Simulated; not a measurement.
# ZrTaO3: from a guess to a relaxed structure, part 2 of 2

The task: take a trial cell of ZrTaO3 to zero force and stress.

DFT PBE, scalar-relativistic, plane waves, PAW. The steps go on from the part before.

**5. Final relaxation**

The end of the coarse run is made exact in the group found at a tolerance of 0.06 Å and reduced to its primitive cell.

Contents of input.yaml:

```yaml
crystal:
  lattice:
    - [4.1119386394, 0.0, 0.0]
    - [0.0, 4.1119386394, 0.0]
    - [0.0, 0.0, 4.1119386394]
  atoms:
    - { symbol: Zr, position: [0.0, 0.0, 0.0] }
    - { symbol: Ta, position: [0.5, 0.5, 0.5], spin: 2.22 }
    - { symbol: O, position: [0.0, 0.0, 0.5] }
    - { symbol: O, position: [0.5, 0.0, 0.0] }
    - { symbol: O, position: [0.0, 0.5, 0.0] }
basis:
  ecutwfc: 420
kpoints:
  mp_grid: { grid: [10, 10, 10] }
hamiltonian:
  xc: pbe
scf:
  occupations: { method: gaussian, width: 0.1 }
output:
  forces: true
  stress: true
  eigenvalues: true
  populations: true
magnetization:
  spin_polarized: true
relax:
  adjacent_minimum: "off"
  f_tol: 0.01
  max_steps: 80
  cell: { stress_tol: 0.05 }
```

Command:

```console
$ dft run input.yaml --threads 1 --pin off --max-ram 2560MiB --backend cpu --events-out ev --progress --plain --runs-dir out
```

Log (excerpt; [...] marks lines left out):

```text
Warning: RAYON_NUM_THREADS=1 ignored (pool sized by the plan → 1); use --threads N
[...]
Pseudopotentials: kind: paw
Pseudopotential: Zr, paw, valence charge 12, recommended cutoff 420 eV (normal), Zr.paw
Pseudopotential: Ta, paw, valence charge 13, recommended cutoff 420 eV (normal), Ta.paw
Pseudopotential: O, paw, valence charge 6, recommended cutoff 420 eV (normal), O.paw
Functional definition: PBE
[...]
Crystal: 5 atoms, lattice volume = 69.525 Å³
Basis set: ecut = 420 eV, 1357 PW (Γ), exchange–correlation on 60×60×60 points (8 copies of the dense FFT grid, shifted against one another)
Bands: 28, of which v1, the nominal top of the filled ones, is band 22 counted from 1 (21 counted from 0)
Symmetry: 48 space group operations
Space group: Pm-3m (ITA 221), of the structure as read, at distance tolerance 4.1e-5 Å
[...]
        0.000000       0.018467       0.000000
        0.000000       0.000000       0.018467
  P = ⅓ Tr σ = 0.0185 GPa (0.185 kbar)
--- Band table (eV; the first three rows and the last of 112) ---
[...]
--- Relaxed structure (1 steps of the walk, 1 accepted, 1 SCFs on fresh bases) ---
  F+E_penalty+E_count = -15818.06167770 eV   max|allowed force component| = 1.544e-29 eV/Å   (the final SCF, on the basis selected at the relaxed cell)
  cell:  # Å, volume = 69.5248 Å³
    - [4.1119386394, 0.0, 0.0]
    - [0.0, 4.1119386394, 0.0]
    - [0.0, 0.0, 4.1119386394]
  atoms:
    - { symbol: Zr, position: [0.0, 0.0, 0.0] }
    - { symbol: Ta, position: [0.5, 0.5, 0.5] }
    - { symbol: O, position: [0.0, 0.0, 0.5] }
    - { symbol: O, position: [0.5, 0.0, 0.0] }
    - { symbol: O, position: [0.0, 0.5, 0.0] }
--- Löwdin populations: 5 sites ---
  site symbol       q [e]    m [muB]
     0     Zr     10.7768     0.1104
     1     Ta     11.9457     2.8221
     2      O      6.6954    -0.0019
     3      O      6.6954    -0.0019
     4      O      6.6954    -0.0019
  spilling = 0.004446 (of n_electrons = 43.000000)
```

Wall time 21 s (1 thread of AMD EPYC 7R43 (Zen 3), shared host); peak memory 0.55 GiB.

The steps of the relaxation:

| step | energy from step 1 (eV/cell) | largest force component (eV/Å) | pressure (GPa) | volume (Å³) |
| --- | --- | --- | --- | --- |
| 1 | 0.0000 | 0.0000 | 0.02 | 69.52 |
| 2 | 0.0000 | 0.0000 | 0.02 | 69.52 |

Step 1 is the start. Step 2 repeats the geometry before it on a plane-wave basis chosen anew for that cell, so its energy need not be comparable with the rows above.

|  | before | after | change |
| --- | --- | --- | --- |
| a (Å) | 4.112 | 4.112 | 0.0 % |
| b (Å) | 4.112 | 4.112 | 0.0 % |
| c (Å) | 4.112 | 4.112 | 0.0 % |
| volume (Å³/atom) | 13.90 | 13.90 | 0.0 % |
| shortest distance (Å) | 2.056 | 2.056 | 0.0 % |
| space group (0.01 Å) | Pm-3m | Pm-3m | same |

Forces and stress were held to the start's 48 operations: a distortion of lower symmetry was not tested.

By site:

| atom | moment in the atom's sphere (μB) | Löwdin electrons |
| --- | --- | --- |
| Zr1 | 0.03 | 10.78 |
| Ta2 | 2.02 | 11.95 |
| O3 | 0.00 | 6.70 |
| O4 | 0.00 | 6.70 |
| O5 | 0.00 | 6.70 |

The Löwdin counts miss 0.19 of the 43 electrons, which the atomic orbitals do not span, so they are no charges.

**6. What came out**

The summary covers parts 1 to 2. Changes of volume or cell count from the first structure of part 1.

| quantity | value |
| --- | --- |
| symmetry at the end (tolerance 0.05 Å) | space group Pm-3m (No. 221) |
| conventional cell | a = 4.112 Å, b = 4.112 Å, c = 4.112 Å, α = 90.00°, β = 90.00°, γ = 90.00° |
| volume | 13.90 Å³/atom |
| energy over the elements (uncorrected; H, N, O, F and Cl as molecules) | -1.41 eV/atom |
| gap on the mesh | none (metal) |
| total moment | 2.96 μB/cell |

In words: The symmetry goes from space group P4/mmm (No. 123) to space group Pm-3m (No. 221), and the volume per atom grows by 39.9 % from the first guess. It lies below the elements, which doesn't yet make it stable: competing phases were not computed in this session. No finished test with a distortion of lower symmetry is shown, so the end may be a saddle point. Spin-orbit coupling is left out for Ta. An odd count of electrons in a cell without spin polarisation forces a partly filled band, so those cells are metals by count; spin or a larger cell could change that. Other magnetic orders were not searched.
